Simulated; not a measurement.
# NaB2: from a guess to a relaxed structure, part 2 of 2

Aim: relax a trial structure of NaB2 and see where it ends.

DFT PBE, scalar-relativistic, plane waves, PAW.

## Step 5: Full relaxation

The end of the coarse run is made exact in the group found at a tolerance of 0.06 Å and reduced to its primitive cell.

input.yaml

```yaml
crystal:
  lattice:
    - [0.0, 3.0401019779, 3.0401019779]
    - [3.0401019779, 0.0, 3.0401019779]
    - [3.0401019779, 3.0401019779, 0.0]
  atoms:
    - { symbol: Na, position: [0.0, 0.0, 0.0] }
    - { symbol: Na, position: [0.25, 0.25, 0.25] }
    - { symbol: B, position: [0.625, 0.625, 0.625] }
    - { symbol: B, position: [0.125, 0.625, 0.625] }
    - { symbol: B, position: [0.625, 0.625, 0.125] }
    - { symbol: B, position: [0.625, 0.125, 0.625] }
basis:
  ecutwfc: 420
kpoints:
  mp_grid: { grid: [10, 10, 10] }
hamiltonian:
  xc: pbe
scf:
  occupations: { method: gaussian, width: 0.1 }
output:
  forces: true
  stress: true
  eigenvalues: true
relax:
  adjacent_minimum: "off"
  f_tol: 0.01
  max_steps: 80
  cell: { stress_tol: 0.05 }
```

Command:

```console
> dft run input.yaml --threads 1 --pin off --max-ram 2560MiB --backend cpu --events-out ev --progress --plain --runs-dir out
```

The program printed:

```text
Warning: RAYON_NUM_THREADS=1 ignored (pool sized by the plan → 1); use --threads N
Engine: dft, aarch64-unknown-linux-gnu
Pseudopotentials: kind: paw
Pseudopotential: Na, paw, valence charge 9, recommended cutoff 420 eV (normal), Na.paw
Pseudopotential: B, paw, valence charge 3, recommended cutoff 420 eV (normal), B.paw
Functional definition: PBE
  parameter kappa = 0.804
  parameter beta = 0.06672455060314922
  exchange = pbe_x(kappa = kappa, mu = beta*pi^2/3)
  correlation = pbe_c(beta = beta)
Crystal: 6 atoms, lattice volume = 56.195 Å³
Basis set: ecut = 420 eV, 1067 PW (Γ), exchange–correlation on 60×60×60 points (8 copies of the dense FFT grid, shifted against one another)
Bands: 21, of which v1, the nominal top of the filled ones, is band 15 counted from 1 (14 counted from 0)
Symmetry: 48 space group operations
Space group: Fd-3m (ITA 227), of the structure as read, at distance tolerance 3.8e-5 Å
k-points: 47 of 1000
Non-local potential: Na, projectors of the file, l = 0: 3, l = 1: 2, l = 2: 1
Non-local potential: B, projectors of the file, l = 0: 2, l = 1: 2, l = 2: 1
PAW form: soft (Blöchl's): semilocal exchange-correlation on the pseudo side does not see the compensation charge
PAW one-centre angular grid: Na, 110 points (default); XC on 64 Gauss nodes
PAW one-centre angular grid: B, 110 points (default); XC on 64 Gauss nodes
Initial density: superposition of atomic densities (neutral atoms: chi_scale 0, normalization atom), corrected by the library's trained network
Initial wavefunctions: pseudopotential atomic-orbital guess
Functional: x = pbe(κ = 0.804, μ = 0.2195149727645171), c = pbe(β = 0.06672455060314922)
SCF iter   1: F=—  HF=-3589.655967 eV  |F-HF|=—  |Δ(HF+E_count)|=         —  Δρ=4.18e-3  dr2=1.03e-2  ethr=1.77e-3  ⟨swp⟩=5.1  Hψ=4593  notcnv=0  defer=1
preconditioner: auto → Kerker (q_TF=auto, 2.457 Å⁻¹)  [metal: Δε(μ)=0.023 eV  Ē_g=17.715 eV  σ=0.100 eV  W_gap=0.13  n_scr=14 (ndim 8)  ℏωp=25.3 eV  f_vac=0.000  D(μ)=1.84/eV (n_scr^D=14)]
SCF iter   2: F=—  HF=-3589.653833 eV  |F-HF|=—  |Δ(HF+E_count)|=   2.13e-3  Δρ=2.62e-3  dr2=4.39e-3  ethr=3.42e-5  ⟨swp⟩=1.0  Hψ=1363  notcnv=0  defer=1
SCF iter   3: F=—  HF=-3589.652794 eV  |F-HF|=—  |Δ(HF+E_count)|=   1.04e-3  Δρ=6.28e-4  dr2=1.79e-4  ethr=1.46e-5  ⟨swp⟩=2.1  Hψ=1242  notcnv=0  defer=1
SCF iter   4: F=—  HF=-3589.652695 eV  |F-HF|=—  |Δ(HF+E_count)|=   9.90e-5  Δρ=2.13e-4  dr2=2.78e-5  ethr=5.98e-7  ⟨swp⟩=2.5  Hψ=1595  notcnv=0  defer=1
SCF iter   5: F=—  HF=-3589.652687 eV  |F-HF|=—  |Δ(HF+E_count)|=   8.60e-6  Δρ=9.98e-5  dr2=1.94e-6  ethr=9.26e-8  ⟨swp⟩=2.0  Hψ=1590  notcnv=0  defer=1
SCF iter   6: F=-3589.652685 eV  HF=-3589.652685 eV  |F-HF|=8.75e-9  |Δ(HF+E_count)|=   1.39e-6  Δρ=8.02e-6  dr2=2.49e-8  ethr=3.33e-10  ⟨swp⟩=5.9  Hψ=4189  notcnv=0
SCF 1 converged in 6 iterations: F = -3589.652685 eV  dr2 = 2.49e-8
relax step   1: F+E_penalty+E_count = -3589.65268513 eV  Δ(F+E_penalty+E_count) = +0.000e0 eV  max|allowed force component| = 2.698e-18 eV/Å  Δτ_max = 0.0000 Å  P = -0.398 GPa  Ω = 56.195 Å³  (6 SCF iters, dr2 threshold 1.00e-7 eV, accepted)
Crystal: 6 atoms, lattice volume = 56.088 Å³
Initial density: handed on by an earlier stage of this run
Initial wavefunctions: those handed on with the density
iter 1 solved again at ethr=3.43e-8 eV; its pass at ethr=3.10e-3 eV (dr2=1.03e-5 eV) is discarded
SCF iter   1: F=—  HF=-3589.653004 eV  |F-HF|=—  |Δ(HF+E_count)|=         —  Δρ=1.02e-4  dr2=1.03e-5  ethr=3.43e-8  ⟨swp⟩=2.7  Hψ=5316  notcnv=0
preconditioner: auto → Kerker (q_TF=auto, 2.458 Å⁻¹)  [metal: Δε(μ)=0.024 eV  Ē_g=17.701 eV  σ=0.100 eV  W_gap=0.13  n_scr=14 (ndim 8)  ℏωp=25.3 eV  f_vac=0.000  D(μ)=1.81/eV (n_scr^D=14)]
SCF iter   2: F=—  HF=-3589.652998 eV  |F-HF|=—  |Δ(HF+E_count)|=   6.84e-6  Δρ=6.68e-5  dr2=5.06e-6  ethr=3.43e-8  ⟨swp⟩=1.0  Hψ=987  notcnv=0
SCF iter   3: F=-3589.652996 eV  HF=-3589.652996 eV  |F-HF|=9.05e-8  |Δ(HF+E_count)|=   2.06e-6  Δρ=1.48e-5  dr2=1.79e-7  ethr=1.32e-9  ⟨swp⟩=2.9  Hψ=3382  notcnv=0
SCF 2 converged in 3 iterations: F = -3589.652996 eV  dr2 = 1.79e-7
relax step   2: F+E_penalty+E_count = -3589.65299550 eV  Δ(F+E_penalty+E_count) = -3.104e-4 eV  max|allowed force component| = 1.908e-17 eV/Å  Δτ_max = 0.0000 Å  P = -0.191 GPa  Ω = 56.088 Å³  energy of the carried Pulay correction = +1.154e-4 eV  (3 SCF iters, dr2 threshold 3.96e-7 eV, accepted)
Crystal: 6 atoms, lattice volume = 55.991 Å³
iter 1 solved again at ethr=3.77e-8 eV; its pass at ethr=3.10e-3 eV (dr2=1.13e-5 eV) is discarded
SCF iter   1: F=—  HF=-3589.653167 eV  |F-HF|=—  |Δ(HF+E_count)|=         —  Δρ=9.96e-5  dr2=1.13e-5  ethr=3.77e-8  ⟨swp⟩=2.7  Hψ=5214  notcnv=0
preconditioner: auto → Kerker (q_TF=auto, 2.459 Å⁻¹)  [metal: Δε(μ)=0.023 eV  Ē_g=17.711 eV  σ=0.100 eV  W_gap=0.13  n_scr=14 (ndim 8)  ℏωp=25.3 eV  f_vac=0.000  D(μ)=1.80/eV (n_scr^D=14)]
SCF iter   2: F=—  HF=-3589.653160 eV  |F-HF|=—  |Δ(HF+E_count)|=   6.72e-6  Δρ=6.81e-5  dr2=5.76e-6  ethr=3.77e-8  ⟨swp⟩=1.0  Hψ=987  notcnv=0
SCF iter   3: F=—  HF=-3589.653158 eV  |F-HF|=—  |Δ(HF+E_count)|=   2.28e-6  Δρ=1.49e-5  dr2=1.37e-7  ethr=1.92e-8  ⟨swp⟩=2.0  Hψ=1304  notcnv=0
SCF iter   4: F=-3589.653158 eV  HF=-3589.653158 eV  |F-HF|=6.40e-9  |Δ(HF+E_count)|=   3.40e-8  Δρ=4.14e-6  dr2=7.12e-9  ethr=3.03e-10  ⟨swp⟩=4.0  Hψ=2937  notcnv=0
SCF 3 converged in 4 iterations: F = -3589.653158 eV  dr2 = 7.12e-9
relax step   3: F+E_penalty+E_count = -3589.65315790 eV  Δ(F+E_penalty+E_count) = -1.624e-4 eV  max|allowed force component| = 1.079e-17 eV/Å  Δτ_max = 0.0000 Å  P = +0.004 GPa  Ω = 55.991 Å³  energy of the carried Pulay correction = +2.213e-4 eV  (4 SCF iters, dr2 threshold 9.08e-8 eV, accepted)
Initial wavefunctions: pseudopotential atomic-orbital guess (no wavefunctions were taken with the density)
iter 1 solved again at ethr=3.08e-8 eV; its pass at ethr=3.10e-3 eV (dr2=9.24e-6 eV) is discarded
SCF iter   1: F=—  HF=-3589.653012 eV  |F-HF|=—  |Δ(HF+E_count)|=         —  Δρ=6.24e-6  dr2=7.73e-9  ethr=3.08e-8  ⟨swp⟩=3.2  Hψ=7195  notcnv=0
preconditioner: auto → Kerker (q_TF=auto, 2.459 Å⁻¹)  [metal: Δε(μ)=0.023 eV  Ē_g=17.713 eV  σ=0.100 eV  W_gap=0.13  n_scr=14 (ndim 8)  ℏωp=25.3 eV  f_vac=0.000  D(μ)=1.81/eV (n_scr^D=14)]
SCF iter   2: F=—  HF=-3589.653008 eV  |F-HF|=—  |Δ(HF+E_count)|=   4.18e-6  Δρ=3.50e-6  dr2=2.77e-9  ethr=2.58e-11  ⟨swp⟩=2.0  Hψ=1716  notcnv=0
SCF iter   3: F=—  HF=-3589.653008 eV  |F-HF|=—  |Δ(HF+E_count)|=   3.88e-9  Δρ=7.03e-7  dr2=1.83e-10  ethr=9.24e-12  ⟨swp⟩=2.0  Hψ=1600  notcnv=0
SCF iter   4: F=-3589.653008 eV  HF=-3589.653008 eV  |F-HF|=3.50e-11  |Δ(HF+E_count)|=  3.96e-11  Δρ=2.68e-7  dr2=2.81e-11  ethr=1.00e-12  ⟨swp⟩=4.4  Hψ=3286  notcnv=0
SCF 4 converged in 4 iterations: F = -3589.653008 eV  dr2 = 2.81e-11
relax step   4: F+E_penalty+E_count = -3589.65300768 eV  Δ(F+E_penalty+E_count) = +1.502e-4 eV  max|allowed force component| = 9.252e-18 eV/Å  Δτ_max = 0.0000 Å  P = -0.001 GPa  Ω = 55.991 Å³  stress off target by 6.19e-4 GPa  SCF on the basis re-selected at this cell (its energy is not comparable with the rows above)  (4 SCF iters)
basis re-selected at this cell: Δ(F+E_penalty+E_count) = +1.502e-4 eV, ΔP = -0.004 GPa vs the last step (what re-selecting the basis moved, of the pressure what is left beyond the Pulay correction that the steps carried, after the strain that the cell walked since its last selection, with what the two solves' SCF thresholds leave and, on support functions, any second-order correction that the steps lacked; it is no measure of the basis error at this ecutwfc). This SCF's stress stands 6.19e-4 GPa from its target on what of the cell is left free (relax.cell.stress_tol is 5.00e-2 GPa) and its largest allowed force component is 9.25e-18 eV/Å (relax.f_tol is 1.00e-2 eV/Å): within both
SCF converged after 4 iterations
Free energy (F): -3589.653008 eV
Harris-Foulkes:  -3589.653008 eV  (|F-HF|=3.50e-11)
Internal energy: -3589.643978 eV  (E = F + TS)
E sigma→0 (E₀):  -3589.648493 eV
Entropy (-TS):   -0.009029 eV (-1.505 meV/atom)
Fermi energy:    8.926978 eV
--- Per-component energies (eV) ---
  E_band       = -293.384051
  E_kinetic    = 420.168552
  E_local      = -2374.175717  (includes V_loc(G=0)·N_el)
  E_nonlocal   = 280.165245
  E_hartree    = 857.959156
  E_xc         = -202.733777
  E_vxc        = -248.168577  (∫ρ·V_xc dr)
  E_paw        = -839.064712  (= ΣΔE_a)
  E_vpaw       = -87.292015  (= ΣTr[D̂ρ^β])
  E_aug_tail   = -0.000147  (compensation charges beyond the density's cutoff)
  E_ewald      = -1731.962577
  E_smearing   = -0.009029  (= −TS)
  E_closure    = 0.000000  (closes the sum)
  Σ components = -3589.653008   (vs F -3589.653008, Δ=0.00e0)
--- Forces (eV/Å), atoms counted from 1 ---
  atom   1  Na    -0.00000000    -0.00000000     0.00000000
  atom   2  Na    -0.00000000     0.00000000    -0.00000000
  atom   3  B     -0.00000000     0.00000000     0.00000000
  atom   4  B      0.00000000     0.00000000    -0.00000000
  atom   5  B     -0.00000000     0.00000000     0.00000000
  atom   6  B      0.00000000     0.00000000     0.00000000
  max |Σ_I F_I| component: 9.25e-18 eV/Å
--- Stress (GPa, compression-positive) ---
       -0.000619      -0.000000      -0.000000
       -0.000000      -0.000619      -0.000000
       -0.000000      -0.000000      -0.000619
  P = ⅓ Tr σ = -0.0006 GPa (-0.006 kbar)
--- Band table (eV; the first three rows and the last of 47) ---
  k-point 0: bands = ["-42.6832", "-42.5773", "-14.7127", "-14.7127", "-14.7127", "-14.5034", "-14.5034", "-14.5034", "-3.6199", "2.6594", "5.7158", "5.7158", "5.7158", "7.1789", "7.1789", "7.1789", "8.0935", "8.0935", "14.1472", "16.9151", "16.9151"]
  k-point 1: bands = ["-42.6812", "-42.5792", "-14.7184", "-14.7179", "-14.7179", "-14.5026", "-14.4988", "-14.4988", "-3.5237", "2.4466", "5.1660", "5.6275", "5.6275", "7.1060", "7.1060", "7.9500", "8.3382", "8.3382", "14.4297", "16.7633", "17.1560"]
  k-point 2: bands = ["-42.6757", "-42.5846", "-14.7339", "-14.7304", "-14.7304", "-14.4996", "-14.4877", "-14.4877", "-3.2432", "1.8363", "4.5259", "5.4420", "5.4420", "6.9395", "6.9395", "8.9657", "8.9657", "9.2512", "15.1414", "16.4878", "16.7772"]
  k-point 46: bands = ["-42.6299", "-42.6299", "-14.8134", "-14.8134", "-14.6229", "-14.6229", "-14.4268", "-14.4268", "-0.8855", "-0.8855", "2.8884", "2.8884", "6.7539", "6.7539", "8.9669", "8.9669", "12.3033", "12.3033", "14.2222", "14.2222", "16.6060"]
--- Relaxed structure (3 steps of the walk, 3 accepted, 1 SCFs on fresh bases) ---
  F+E_penalty+E_count = -3589.65300768 eV   max|allowed force component| = 9.252e-18 eV/Å   (the final SCF, on the basis selected at the relaxed cell)
  cell:  # Å, volume = 55.9909 Å³
    - [-5.795985687418733e-34, 3.0364244191189207, 3.0364244191189207]
    - [3.0364244191189207, -1.2260738954155024e-34, 3.0364244191189207]
    - [3.0364244191189207, 3.0364244191189207, 1.8200031979998933e-33]
  atoms:
    - { symbol: Na, position: [-3.3149461313556683e-35, 4.650651301508829e-35, 7.440681197131741e-36] }
    - { symbol: Na, position: [0.25, 0.25, 0.25] }
    - { symbol: B, position: [0.625, 0.625, 0.625] }
    - { symbol: B, position: [0.1250000000000001, 0.625, 0.625] }
    - { symbol: B, position: [0.625, 0.625, 0.1250000000000001] }
    - { symbol: B, position: [0.625, 0.1250000000000001, 0.625] }
```

It took 9.3 s on 1 thread of Arm Neoverse V2, shared host; peak memory 0.34 GiB.

The steps of the relaxation:

```
step  energy from step 1 (eV/cell)  largest force component (eV/Å)  pressure (GPa)  volume (Å³)
   1                        0.0000                          0.0000           -0.40        56.19
   2                       -0.0003                          0.0000           -0.19        56.09
   3                       -0.0005                          0.0000            0.00        55.99
   4                       -0.0003                          0.0000            0.00        55.99
```

Step 1 is the start. Step 4 repeats the geometry before it on a plane-wave basis chosen anew for that cell, so its energy need not be comparable with the rows above.

Lengths and angles in the start's conventional setting:

|  | before | after | change |
| --- | --- | --- | --- |
| a (Å) | 6.080 | 6.073 | -0.1 % |
| b (Å) | 6.080 | 6.073 | -0.1 % |
| c (Å) | 6.080 | 6.073 | -0.1 % |
| volume (Å³/atom) | 9.37 | 9.33 | -0.4 % |
| shortest distance (Å) | 2.150 | 2.147 | -0.1 % |
| space group (0.01 Å) | Fd-3m | Fd-3m | same |

The run keeps the 48 symmetry operations of the start, so it could not have lowered the symmetry.

## Step 6: Summary of results

This closing draws on all 2 parts. Changes of volume or cell count from the first structure of part 1.

```
                              quantity                                                                      value
symmetry at the end (tolerance 0.05 Å)                                                space group Fd-3m (No. 227)
                     conventional cell  a = 6.073 Å, b = 6.073 Å, c = 6.073 Å, α = 90.00°, β = 90.00°, γ = 90.00°
                                volume                                                               9.33 Å³/atom
              energy over the elements                                                              +1.14 eV/atom
                       gap on the mesh                                                               none (metal)
```

**Reading.** The space group Fd-3m (No. 227) is kept, and the volume per atom shrinks by 27.4 % from the first guess. The formation energy is positive, so the separate elements lie lower. No finished test with a distortion of lower symmetry is shown, so the end may be a saddle point.
